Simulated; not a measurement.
# BeC3: one candidate of a structure search, part 2 of 3

The task: take a trial cell of BeC3 to zero force and stress.

DFT PBE, scalar-relativistic, plane waves, PAW. Earlier steps stand in the parts before.

## (4) A loose first relaxation

input.yaml reads:

```yaml
crystal:
  lattice:
    - [1.96130445, 1.13235965, 3.22105904]
    - [-1.96130445, 1.13235965, 3.22105904]
    - [0.0, -2.26471931, 3.22105904]
  atoms:
    - { symbol: Be, position: [0.0, 0.0, 0.0] }
    - { symbol: C, position: [0.5, 0.5, 0.5] }
    - { symbol: C, position: [0.73133414, 0.73133414, 0.73133414] }
    - { symbol: C, position: [0.26866586, 0.26866586, 0.26866586] }
basis:
  ecutwfc: 420
kpoints:
  mp_grid: { grid: [6, 6, 6] }
hamiltonian:
  xc: pbe
scf:
  occupations: { method: gaussian, width: 0.1 }
  lower_state_search: "off"
output:
  forces: true
  stress: true
  eigenvalues: true
relax:
  adjacent_minimum: "off"
  f_tol: 0.04
  max_steps: 70
  cell: { stress_tol: 0.4 }
```

Launch:

```sh
$ dft run input.yaml --threads 1 --pin off --max-ram 2560MiB --backend cpu --events-out ev --progress --plain --runs-dir out
```

What it wrote:

```text
Warning: RAYON_NUM_THREADS=1 ignored (pool sized by the plan → 1); use --threads N
Engine: dft, aarch64-unknown-linux-gnu
Pseudopotentials: kind: paw
Pseudopotential: Be, paw, valence charge 2, recommended cutoff 420 eV (normal), Be.paw
Pseudopotential: C, paw, valence charge 4, recommended cutoff 420 eV (normal), C.paw
Functional definition: PBE
  parameter kappa = 0.804
  parameter beta = 0.06672455060314922
  exchange = pbe_x(kappa = kappa, mu = beta*pi^2/3)
  correlation = pbe_c(beta = beta)
Crystal: 4 atoms, lattice volume = 42.922 Å³
Basis set: ecut = 420 eV, 869 PW (Γ), exchange–correlation on 54×54×54 points (8 copies of the dense FFT grid, shifted against one another)
Bands: 11, of which v1, the nominal top of the filled ones, is band 7 counted from 1 (6 counted from 0)
Symmetry: 12 space group operations
Space group: R-3m (ITA 166), of the structure as read, at distance tolerance 3.5e-5 Å
k-points: 32 of 216
Non-local potential: Be, projectors of the file, l = 0: 2, l = 1: 2, l = 2: 1
Non-local potential: C, projectors of the file, l = 0: 2, l = 1: 2, l = 2: 1
PAW form: soft (Blöchl's): semilocal exchange-correlation on the pseudo side does not see the compensation charge
PAW one-centre angular grid: Be, 110 points (default); XC on 64 Gauss nodes
PAW one-centre angular grid: C, 110 points (default); XC on 64 Gauss nodes
Initial density: superposition of atomic densities (neutral atoms: chi_scale 0, normalization atom), corrected by the library's trained network
Initial wavefunctions: pseudopotential atomic-orbital guess
Functional: x = pbe(κ = 0.804, μ = 0.2195149727645171), c = pbe(β = 0.06672455060314922)
SCF iter   1: F=—  HF=-831.479140 eV  |F-HF|=—  |Δ(HF+E_count)|=         —  Δρ=5.15e-3  dr2=1.59e-2  ethr=1.77e-3  ⟨swp⟩=5.5  Hψ=2018  notcnv=0
preconditioner: auto → Kerker (q_TF=auto, 2.264 Å⁻¹)  [metal: Δε(μ)=0.068 eV  Ē_g=7.299 eV  σ=0.100 eV  W_gap=0.35  n_scr=14 (ndim 8)  ℏωp=21.2 eV  f_vac=0.000  D(μ)=1.52/eV (n_scr^D=14)]
SCF iter   2: F=—  HF=-831.476283 eV  |F-HF|=—  |Δ(HF+E_count)|=   2.86e-3  Δρ=2.46e-3  dr2=3.63e-3  ethr=1.14e-4  ⟨swp⟩=1.0  Hψ=608  notcnv=0
SCF iter   3: F=—  HF=-831.475728 eV  |F-HF|=—  |Δ(HF+E_count)|=   5.56e-4  Δρ=2.72e-4  dr2=1.86e-5  ethr=2.60e-5  ⟨swp⟩=2.5  Hψ=490  notcnv=0
SCF iter   4: F=—  HF=-831.475744 eV  |F-HF|=—  |Δ(HF+E_count)|=   1.66e-5  Δρ=3.89e-5  dr2=9.15e-7  ethr=1.33e-7  ⟨swp⟩=2.3  Hψ=578  notcnv=0
iter 5 did not close the SCF: its close was put off for the readings that it lacked (scf_convergence_deferred on its scf_iter line)
SCF iter   5: F=-831.475744 eV  HF=-831.475744 eV  |F-HF|=2.45e-8  |Δ(HF+E_count)|=   1.23e-7  Δρ=1.16e-5  dr2=7.50e-8  ethr=6.54e-9  ⟨swp⟩=2.3  Hψ=548  notcnv=0
SCF iter   6: F=-831.475744 eV  HF=-831.475744 eV  |F-HF|=2.04e-10  |Δ(HF+E_count)|=   1.36e-9  Δρ=2.05e-6  dr2=1.13e-9  ethr=5.36e-10  ⟨swp⟩=2.3  Hψ=1298  notcnv=0
SCF 1 converged in 6 iterations: F = -831.475744 eV  dr2 = 1.13e-9
relax step   1: F+E_penalty+E_count = -831.47574400 eV  Δ(F+E_penalty+E_count) = +0.000e0 eV  max|allowed force component| = 8.588e-1 eV/Å  Δτ_max = 0.0000 Å  P = -30.172 GPa  Ω = 42.922 Å³  (6 SCF iters, dr2 threshold 1.00e-7 eV, accepted)
Crystal: 4 atoms, lattice volume = 37.108 Å³
Basis set: ecut = 420 eV, 725 PW (Γ), exchange–correlation on 54×54×54 points (8 copies of the dense FFT grid, shifted against one another)
Initial density: handed on by an earlier stage of this run
Initial wavefunctions: those handed on with the density
iter 1 solved again at ethr=2.87e-4 eV; its pass at ethr=3.10e-3 eV (dr2=4.02e-2 eV) is discarded
SCF iter   1: F=—  HF=-832.561856 eV  |F-HF|=—  |Δ(HF+E_count)|=         —  Δρ=8.92e-3  dr2=4.03e-2  ethr=2.87e-4  ⟨swp⟩=1.0  Hψ=2793  notcnv=0
preconditioner: auto → none  [metal: Δε(μ)=0.079 eV  Ē_g=8.026 eV  σ=0.100 eV  W_gap=0.42  n_scr=8 (ndim 8)  ℏωp=22.8 eV  f_vac=0.000  D(μ)=0.92/eV (n_scr^D=8)]
SCF iter   2: F=—  HF=-832.553644 eV  |F-HF|=—  |Δ(HF+E_count)|=   8.21e-3  Δρ=3.06e-3  dr2=3.51e-3  ethr=2.87e-4  ⟨swp⟩=1.1  Hψ=362  notcnv=0
SCF iter   3: F=—  HF=-832.552906 eV  |F-HF|=—  |Δ(HF+E_count)|=   7.38e-4  Δρ=4.25e-4  dr2=4.04e-5  ethr=2.51e-5  ⟨swp⟩=2.0  Hψ=474  notcnv=0
SCF iter   4: F=—  HF=-832.552895 eV  |F-HF|=—  |Δ(HF+E_count)|=   1.15e-5  Δρ=1.24e-4  dr2=2.94e-6  ethr=2.89e-7  ⟨swp⟩=2.6  Hψ=590  notcnv=0
iter 5 did not close the SCF: its close was put off for the readings that it lacked (scf_convergence_deferred on its scf_iter line)
SCF iter   5: F=-832.552896 eV  HF=-832.552896 eV  |F-HF|=3.05e-8  |Δ(HF+E_count)|=   1.09e-6  Δρ=1.86e-5  dr2=6.43e-8  ethr=2.10e-8  ⟨swp⟩=2.5  Hψ=582  notcnv=0
SCF iter   6: F=-832.552896 eV  HF=-832.552896 eV  |F-HF|=1.32e-9  |Δ(HF+E_count)|=   3.83e-8  Δρ=2.46e-6  dr2=2.26e-9  ethr=4.59e-10  ⟨swp⟩=1.9  Hψ=1134  notcnv=0
SCF 2 converged in 6 iterations: F = -832.552896 eV  dr2 = 2.26e-9
relax step   2: F+E_penalty+E_count = -832.55289572 eV  Δ(F+E_penalty+E_count) = -1.077e0 eV  max|allowed force component| = 8.569e-1 eV/Å  Δτ_max = 0.0352 Å  P = -24.395 GPa  Ω = 37.108 Å³  energy of the carried Pulay correction = +1.076e-2 eV  (6 SCF iters, dr2 threshold 4.00e-7 eV, accepted)
Crystal: 4 atoms, lattice volume = 32.420 Å³
Basis set: ecut = 420 eV, 609 PW (Γ), exchange–correlation on 54×54×54 points (8 copies of the dense FFT grid, shifted against one another)
iter 1 solved again at ethr=2.74e-4 eV; its pass at ethr=3.10e-3 eV (dr2=3.83e-2 eV) is discarded
SCF iter   1: F=—  HF=-833.330984 eV  |F-HF|=—  |Δ(HF+E_count)|=         —  Δρ=1.16e-2  dr2=3.86e-2  ethr=2.74e-4  ⟨swp⟩=1.0  Hψ=2806  notcnv=0
preconditioner: auto → none  [metal: Δε(μ)=0.097 eV  Ē_g=8.847 eV  σ=0.100 eV  W_gap=0.49  n_scr=8 (ndim 8)  ℏωp=24.4 eV  f_vac=0.000  D(μ)=1.22/eV (n_scr^D=14)]
SCF iter   2: F=—  HF=-833.322905 eV  |F-HF|=—  |Δ(HF+E_count)|=   8.08e-3  Δρ=4.76e-3  dr2=4.84e-3  ethr=2.74e-4  ⟨swp⟩=1.0  Hψ=352  notcnv=0
SCF iter   3: F=—  HF=-833.322006 eV  |F-HF|=—  |Δ(HF+E_count)|=   8.99e-4  Δρ=5.20e-4  dr2=6.08e-5  ethr=3.46e-5  ⟨swp⟩=1.3  Hψ=410  notcnv=0
SCF iter   4: F=—  HF=-833.322004 eV  |F-HF|=—  |Δ(HF+E_count)|=   1.44e-6  Δρ=1.51e-4  dr2=3.32e-6  ethr=4.34e-7  ⟨swp⟩=2.6  Hψ=581  notcnv=0
iter 5 did not close the SCF: its close was put off for the readings that it lacked (scf_convergence_deferred on its scf_iter line)
SCF iter   5: F=-833.322005 eV  HF=-833.322005 eV  |F-HF|=2.33e-8  |Δ(HF+E_count)|=   9.25e-7  Δρ=2.41e-5  dr2=7.67e-8  ethr=2.37e-8  ⟨swp⟩=2.5  Hψ=581  notcnv=0
SCF iter   6: F=-833.322005 eV  HF=-833.322005 eV  |F-HF|=3.89e-10  |Δ(HF+E_count)|=   3.29e-8  Δρ=1.75e-6  dr2=8.17e-10  ethr=5.48e-10  ⟨swp⟩=1.7  Hψ=1114  notcnv=0
SCF 3 converged in 6 iterations: F = -833.322005 eV  dr2 = 8.17e-10
relax step   3: F+E_penalty+E_count = -833.32200506 eV  Δ(F+E_penalty+E_count) = -7.691e-1 eV  max|allowed force component| = 1.301e0 eV/Å  Δτ_max = 0.0779 Å  P = -14.481 GPa  Ω = 32.420 Å³  energy of the carried Pulay correction = +2.064e-2 eV  (6 SCF iters, dr2 threshold 4.00e-7 eV, accepted)
[... from here on, the SCF cycles and remarks between the steps are left out ...]
relax step   4: F+E_penalty+E_count = -834.04145028 eV  Δ(F+E_penalty+E_count) = -7.194e-1 eV  max|allowed force component| = 2.682e0 eV/Å  Δτ_max = 0.1014 Å  P = -6.170 GPa  Ω = 30.065 Å³  energy of the carried Pulay correction = +2.609e-2 eV  (6 SCF iters, dr2 threshold 4.00e-7 eV, accepted)
relax step   5: F+E_penalty+E_count = -835.55253528 eV  Δ(F+E_penalty+E_count) = -1.511e0 eV  max|allowed force component| = 5.182e0 eV/Å  Δτ_max = 0.1252 Å  P = +2.505 GPa  Ω = 28.532 Å³  energy of the carried Pulay correction = +2.983e-2 eV  (6 SCF iters, dr2 threshold 4.00e-7 eV, accepted)
relax step   6: F+E_penalty+E_count = -837.21460448 eV  Δ(F+E_penalty+E_count) = -1.662e0 eV  max|allowed force component| = 8.073e-1 eV/Å  Δτ_max = 0.1414 Å  P = +32.508 GPa  Ω = 27.513 Å³  energy of the carried Pulay correction = +3.240e-2 eV  (6 SCF iters, dr2 threshold 4.00e-7 eV, accepted)
relax step   7: F+E_penalty+E_count = -837.94658968 eV  Δ(F+E_penalty+E_count) = -7.320e-1 eV  max|allowed force component| = 2.602e0 eV/Å  Δτ_max = 0.0353 Å  P = +27.367 GPa  Ω = 29.871 Å³  energy of the carried Pulay correction = +2.655e-2 eV  (6 SCF iters, dr2 threshold 4.00e-7 eV, accepted)
relax step   8: F+E_penalty+E_count = -838.42737282 eV  Δ(F+E_penalty+E_count) = -4.808e-1 eV  max|allowed force component| = 5.988e-1 eV/Å  Δτ_max = 0.0604 Å  P = -1.194 GPa  Ω = 33.149 Å³  energy of the carried Pulay correction = +1.903e-2 eV  (6 SCF iters, dr2 threshold 4.00e-7 eV, accepted)
relax step   9: F+E_penalty+E_count = -839.01870319 eV  Δ(F+E_penalty+E_count) = -5.913e-1 eV  max|allowed force component| = 1.254e0 eV/Å  Δτ_max = 0.0756 Å  P = +0.377 GPa  Ω = 33.862 Å³  energy of the carried Pulay correction = +1.747e-2 eV  (6 SCF iters, dr2 threshold 4.00e-7 eV, accepted)
relax step  10: F+E_penalty+E_count = -839.53397853 eV  Δ(F+E_penalty+E_count) = -5.153e-1 eV  max|allowed force component| = 2.557e0 eV/Å  Δτ_max = 0.1041 Å  P = +8.121 GPa  Ω = 33.359 Å³  energy of the carried Pulay correction = +1.857e-2 eV  (6 SCF iters, dr2 threshold 4.00e-7 eV, accepted)
relax step  11: F+E_penalty+E_count = -839.90934849 eV  Δ(F+E_penalty+E_count) = -3.754e-1 eV  max|allowed force component| = 1.003e0 eV/Å  Δτ_max = 0.1551 Å  P = +19.631 GPa  Ω = 33.402 Å³  energy of the carried Pulay correction = +1.847e-2 eV  (6 SCF iters, dr2 threshold 4.00e-7 eV, accepted)
relax step  12: F+E_penalty+E_count = -840.11172827 eV  Δ(F+E_penalty+E_count) = -2.024e-1 eV  max|allowed force component| = 2.129e-1 eV/Å  Δτ_max = 0.0104 Å  P = +4.354 GPa  Ω = 36.763 Å³  energy of the carried Pulay correction = +1.144e-2 eV  (6 SCF iters, dr2 threshold 4.00e-7 eV, accepted)
relax step  13: F+E_penalty+E_count = -840.14657742 eV  Δ(F+E_penalty+E_count) = -3.485e-2 eV  max|allowed force component| = 3.135e-2 eV/Å  Δτ_max = 0.0011 Å  P = +0.666 GPa  Ω = 39.168 Å³  energy of the carried Pulay correction = +6.770e-3 eV  (6 SCF iters, dr2 threshold 4.00e-7 eV, accepted)
relax step  14: F+E_penalty+E_count = -840.14654382 eV  Δ(F+E_penalty+E_count) = +3.360e-5 eV  max|allowed force component| = 9.301e-2 eV/Å  Δτ_max = 0.0063 Å  P = -0.215 GPa  Ω = 39.254 Å³  energy of the carried Pulay correction = +6.608e-3 eV  (6 SCF iters, dr2 threshold 4.00e-7 eV, accepted)
relax step  15: F+E_penalty+E_count = -840.14681946 eV  Δ(F+E_penalty+E_count) = -2.756e-4 eV  max|allowed force component| = 1.631e-2 eV/Å  Δτ_max = 0.0040 Å  P = -0.039 GPa  Ω = 39.286 Å³  energy of the carried Pulay correction = +6.547e-3 eV  (6 SCF iters, dr2 threshold 4.00e-7 eV, accepted)
relax step  16: F+E_penalty+E_count = -840.37212425 eV  Δ(F+E_penalty+E_count) = -2.253e-1 eV  max|allowed force component| = 9.831e-2 eV/Å  Δτ_max = 0.0000 Å  P = +4.105 GPa  Ω = 39.286 Å³  stress off target by 6.65e0 GPa  SCF on the basis re-selected at this cell (its energy is not comparable with the rows above)  (6 SCF iters)
relax step  17: F+E_penalty+E_count = -840.46304847 eV  Δ(F+E_penalty+E_count) = -9.092e-2 eV  max|allowed force component| = 2.365e-2 eV/Å  Δτ_max = 0.0036 Å  P = +2.377 GPa  Ω = 42.290 Å³  energy of the carried Pulay correction = -7.610e-3 eV  (6 SCF iters, dr2 threshold 4.00e-7 eV, accepted)
relax step  18: F+E_penalty+E_count = -840.50226772 eV  Δ(F+E_penalty+E_count) = -3.922e-2 eV  max|allowed force component| = 2.280e-1 eV/Å  Δτ_max = 0.0074 Å  P = -0.339 GPa  Ω = 45.607 Å³  energy of the carried Pulay correction = -1.538e-2 eV  (6 SCF iters, dr2 threshold 4.00e-7 eV, accepted)
relax step  19: F+E_penalty+E_count = -840.50368280 eV  Δ(F+E_penalty+E_count) = -1.415e-3 eV  max|allowed force component| = 4.387e-2 eV/Å  Δτ_max = 0.0002 Å  P = +0.012 GPa  Ω = 46.639 Å³  energy of the carried Pulay correction = -1.773e-2 eV  (6 SCF iters, dr2 threshold 4.00e-7 eV, accepted)
relax step  20: F+E_penalty+E_count = -840.50394572 eV  Δ(F+E_penalty+E_count) = -2.629e-4 eV  max|allowed force component| = 7.926e-4 eV/Å  Δτ_max = 0.0013 Å  P = +0.005 GPa  Ω = 46.558 Å³  energy of the carried Pulay correction = -1.754e-2 eV  (6 SCF iters, dr2 threshold 1.20e-7 eV, accepted)
relax step  21: F+E_penalty+E_count = -840.55079983 eV  Δ(F+E_penalty+E_count) = -4.685e-2 eV  max|allowed force component| = 1.083e-2 eV/Å  Δτ_max = 0.0000 Å  P = +1.085 GPa  Ω = 46.558 Å³  stress off target by 1.43e0 GPa  SCF on the basis re-selected at this cell (its energy is not comparable with the rows above)  (6 SCF iters)
relax step  22: F+E_penalty+E_count = -840.55710309 eV  Δ(F+E_penalty+E_count) = -6.303e-3 eV  max|allowed force component| = 1.299e-2 eV/Å  Δτ_max = 0.0008 Å  P = +0.365 GPa  Ω = 48.452 Å³  energy of the carried Pulay correction = -4.689e-3 eV  (6 SCF iters, dr2 threshold 4.00e-7 eV, accepted)
relax step  23: F+E_penalty+E_count = -840.55575706 eV  Δ(F+E_penalty+E_count) = +1.346e-3 eV  max|allowed force component| = 5.556e-3 eV/Å  Δτ_max = 0.0004 Å  P = -0.007 GPa  Ω = 49.372 Å³  energy of the carried Pulay correction = -7.447e-3 eV  (6 SCF iters, dr2 threshold 4.00e-7 eV, accepted)
iter 1 solved again at ethr=1.46e-6 eV; its pass at ethr=3.10e-3 eV (dr2=2.04e-4 eV) is discarded
SCF iter   1: F=—  HF=-840.563722 eV  |F-HF|=—  |Δ(HF+E_count)|=         —  Δρ=3.20e-4  dr2=8.65e-6  ethr=1.46e-6  ⟨swp⟩=3.2  Hψ=3261  notcnv=0
preconditioner: auto → none  [metal: Δε(μ)=0.038 eV  Ē_g=10.856 eV  σ=0.100 eV  W_gap=0.21  n_scr=6 (ndim 8)  ℏωp=19.8 eV  f_vac=0.000  D(μ)=1.89/eV (n_scr^D=18)]
SCF iter   2: F=—  HF=-840.563835 eV  |F-HF|=—  |Δ(HF+E_count)|=   1.13e-4  Δρ=1.58e-4  dr2=1.62e-6  ethr=6.18e-8  ⟨swp⟩=2.9  Hψ=583  notcnv=0
SCF iter   3: F=—  HF=-840.563845 eV  |F-HF|=—  |Δ(HF+E_count)|=   1.01e-5  Δρ=2.43e-5  dr2=4.56e-8  ethr=1.16e-8  ⟨swp⟩=2.0  Hψ=578  notcnv=0
iter 4 did not close the SCF: its close was put off for the readings that it lacked (scf_convergence_deferred on its scf_iter line)
SCF iter   4: F=-840.563846 eV  HF=-840.563846 eV  |F-HF|=2.37e-9  |Δ(HF+E_count)|=   2.29e-7  Δρ=2.63e-6  dr2=8.17e-10  ethr=3.26e-10  ⟨swp⟩=2.0  Hψ=579  notcnv=0
iter 5 did not close the SCF: its close was put off for the readings that it lacked (scf_convergence_deferred on its scf_iter line)
SCF iter   5: F=-840.563846 eV  HF=-840.563846 eV  |F-HF|=1.88e-11  |Δ(HF+E_count)|=   2.50e-9  Δρ=2.74e-7  dr2=1.84e-11  ethr=5.84e-12  ⟨swp⟩=2.0  Hψ=580  notcnv=0
SCF iter   6: F=-840.563846 eV  HF=-840.563846 eV  |F-HF|=6.82e-13  |Δ(HF+E_count)|=  2.34e-11  Δρ=5.18e-8  dr2=1.28e-12  ethr=1.00e-12  ⟨swp⟩=2.1  Hψ=1078  notcnv=0
SCF 24 converged in 6 iterations: F = -840.563846 eV  dr2 = 1.28e-12
relax step  24: F+E_penalty+E_count = -840.56384570 eV  Δ(F+E_penalty+E_count) = -8.089e-3 eV  max|allowed force component| = 3.061e-3 eV/Å  Δτ_max = 0.0000 Å  P = +0.026 GPa  Ω = 49.372 Å³  stress off target by 2.12e-1 GPa  SCF on the basis re-selected at this cell (its energy is not comparable with the rows above)  (6 SCF iters)
basis re-selected at this cell: Δ(F+E_penalty+E_count) = -8.089e-3 eV, ΔP = +0.033 GPa vs the last step (what re-selecting the basis moved, of the pressure what is left beyond the Pulay correction that the steps carried, after the strain that the cell walked since its last selection, with what the two solves' SCF thresholds leave and, on support functions, any second-order correction that the steps lacked; it is no measure of the basis error at this ecutwfc). This SCF's stress stands 2.12e-1 GPa from its target on what of the cell is left free (relax.cell.stress_tol is 4.00e-1 GPa) and its largest allowed force component is 3.06e-3 eV/Å (relax.f_tol is 4.00e-2 eV/Å): within both
SCF converged after 6 iterations
Free energy (F): -840.563846 eV
Harris-Foulkes:  -840.563846 eV  (|F-HF|=6.82e-13)
Internal energy: -840.554402 eV  (E = F + TS)
E sigma→0 (E₀):  -840.559124 eV
Entropy (-TS):   -0.009444 eV (-2.361 meV/atom)
Fermi energy:    2.922502 eV
--- Per-component energies (eV) ---
  E_band       = -49.982336
  E_kinetic    = 277.338920
  E_local      = -474.778508  (includes V_loc(G=0)·N_el)
  E_nonlocal   = 89.704370
  E_hartree    = 134.803733
  E_xc         = -158.113533
  E_vxc        = -191.282371  (∫ρ·V_xc dr)
  E_paw        = -356.659032  (= ΣΔE_a)
  E_vpaw       = -20.572239  (= ΣTr[D̂ρ^β])
  E_aug_tail   = 0.000020  (compensation charges beyond the density's cutoff)
  E_ewald      = -352.850372
  E_smearing   = -0.009444  (= −TS)
  E_closure    = -0.000000  (closes the sum)
  Σ components = -840.563846   (vs F -840.563846, Δ=0.00e0)
--- Forces (eV/Å), atoms counted from 1 ---
  atom   1  Be    -0.00000000     0.00000000    -0.00000000
  atom   2  C      0.00000000     0.00000000    -0.00000000
  atom   3  C      0.00000000    -0.00000000     0.00306111
  atom   4  C     -0.00000000     0.00000000    -0.00306111
  max |Σ_I F_I| component: 4.34e-19 eV/Å
--- Stress (GPa, compression-positive) ---
        0.144634      -0.000000      -0.000000
       -0.000000       0.144634       0.000000
       -0.000000       0.000000      -0.211515
  P = ⅓ Tr σ = 0.0259 GPa (0.259 kbar)
--- Band table (eV; the first three rows and the last of 32) ---
  k-point 0: bands = ["-12.3431", "-8.5975", "-3.4858", "-1.5690", "0.4436", "0.4436", "2.5458", "2.5458", "6.3796", "6.3796", "9.2937"]
  k-point 1: bands = ["-12.2596", "-8.6724", "-3.4323", "-1.7156", "0.0350", "0.4171", "2.5571", "2.7226", "6.5573", "6.9629", "9.8434"]
  k-point 2: bands = ["-12.0753", "-8.8491", "-3.2386", "-2.1925", "-0.3063", "0.3769", "2.2000", "3.0827", "7.0915", "8.5427", "10.1872"]
  k-point 31: bands = ["-11.4925", "-8.8830", "-3.2943", "-1.7226", "-1.3897", "-1.3897", "1.4649", "1.4649", "10.0794", "10.7191", "10.7191"]
--- Relaxed structure (21 steps of the walk, 21 accepted, 3 SCFs on fresh bases) ---
  F+E_penalty+E_count = -840.56384570 eV   max|allowed force component| = 3.061e-3 eV/Å   (the final SCF, on the basis selected at the relaxed cell)
  cell:  # Å, volume = 49.3721 Å³
    - [2.7048904007353283, 1.5616691999850196, 1.948013322890851]
    - [-2.7048904007353283, 1.5616691999850196, 1.948013322890851]
    - [2.094748533746316e-32, -3.1233384029939097, 1.9480133204666958]
  atoms:
    - { symbol: Be, position: [-1.0322340028169433e-18, -1.0322340028169392e-18, -1.0322339992032111e-18] }
    - { symbol: C, position: [0.5, 0.5, 0.5000000000000001] }
    - { symbol: C, position: [0.7207927311712903, 0.7207927311712903, 0.7207927311712905] }
    - { symbol: C, position: [0.27920726882870966, 0.27920726882870966, 0.2792072688287097] }
```

It took 30 s on 1 thread of Arm Neoverse V1, shared host; peak memory 0.36 GiB.

Relaxation path:

| step | E - E(step 1) (eV/cell) | largest force component (eV/Å) | pressure (GPa) | volume (Å³) |
| --- | --- | --- | --- | --- |
| 1 | 0.0000 | 0.8588 | -30.17 | 42.92 |
| 2 | -1.0772 | 0.8569 | -24.40 | 37.11 |
| 3 | -1.8463 | 1.3013 | -14.48 | 32.42 |
| 4 | -2.5657 | 2.6818 | -6.17 | 30.06 |
| 5 | -4.0768 | 5.1819 | 2.51 | 28.53 |
| 6 | -5.7389 | 0.8073 | 32.51 | 27.51 |
| 7 | -6.4708 | 2.6020 | 27.37 | 29.87 |
| 8 | -6.9516 | 0.5988 | -1.19 | 33.15 |
| 9 | -7.5430 | 1.2540 | 0.38 | 33.86 |
| 10 | -8.0582 | 2.5575 | 8.12 | 33.36 |
| 11 | -8.4336 | 1.0034 | 19.63 | 33.40 |
| 12 | -8.6360 | 0.2129 | 4.35 | 36.76 |
| 13 | -8.6708 | 0.0314 | 0.67 | 39.17 |
| 14 | -8.6708 | 0.0930 | -0.21 | 39.25 |
| 15 | -8.6711 | 0.0163 | -0.04 | 39.29 |
| 16 | -8.8964 | 0.0983 | 4.11 | 39.29 |
| 17 | -8.9873 | 0.0237 | 2.38 | 42.29 |
| 18 | -9.0265 | 0.2280 | -0.34 | 45.61 |
| 19 | -9.0279 | 0.0439 | 0.01 | 46.64 |
| 20 | -9.0282 | 0.0008 | 0.01 | 46.56 |
| 21 | -9.0751 | 0.0108 | 1.08 | 46.56 |
| 22 | -9.0814 | 0.0130 | 0.36 | 48.45 |
| 23 | -9.0800 | 0.0056 | -0.01 | 49.37 |
| 24 | -9.0881 | 0.0031 | 0.03 | 49.37 |

Step 1 is the start. Steps 16, 21, 24 each repeat the geometry before them on a plane-wave basis chosen anew, so the energy can jump there without any move. The walk judges its steps with a correction for the finite basis (Pulay term) that this column leaves out, so accepted steps can climb here and lower ones be refused.

Lengths and angles in the start's conventional setting:

|  | before | after | change |
| --- | --- | --- | --- |
| a (Å) | 3.923 | 5.410 | +37.9 % |
| b (Å) | 3.923 | 5.410 | +37.9 % |
| c (Å) | 9.663 | 5.844 | -39.5 % |
| volume (Å³/atom) | 10.73 | 12.34 | +15.0 % |
| shortest distance (Å) | 2.235 | 1.290 | -42.3 % |
| space group (0.01 Å) | R-3m | R-3m | same |

The end holds layers, chains or molecules that no bond joins, and this functional has no dispersion term, so the space between them comes out too large.

The run keeps the 12 symmetry operations of the start, so it could not have lowered the symmetry.

(Part 2 of 3 ends here.)
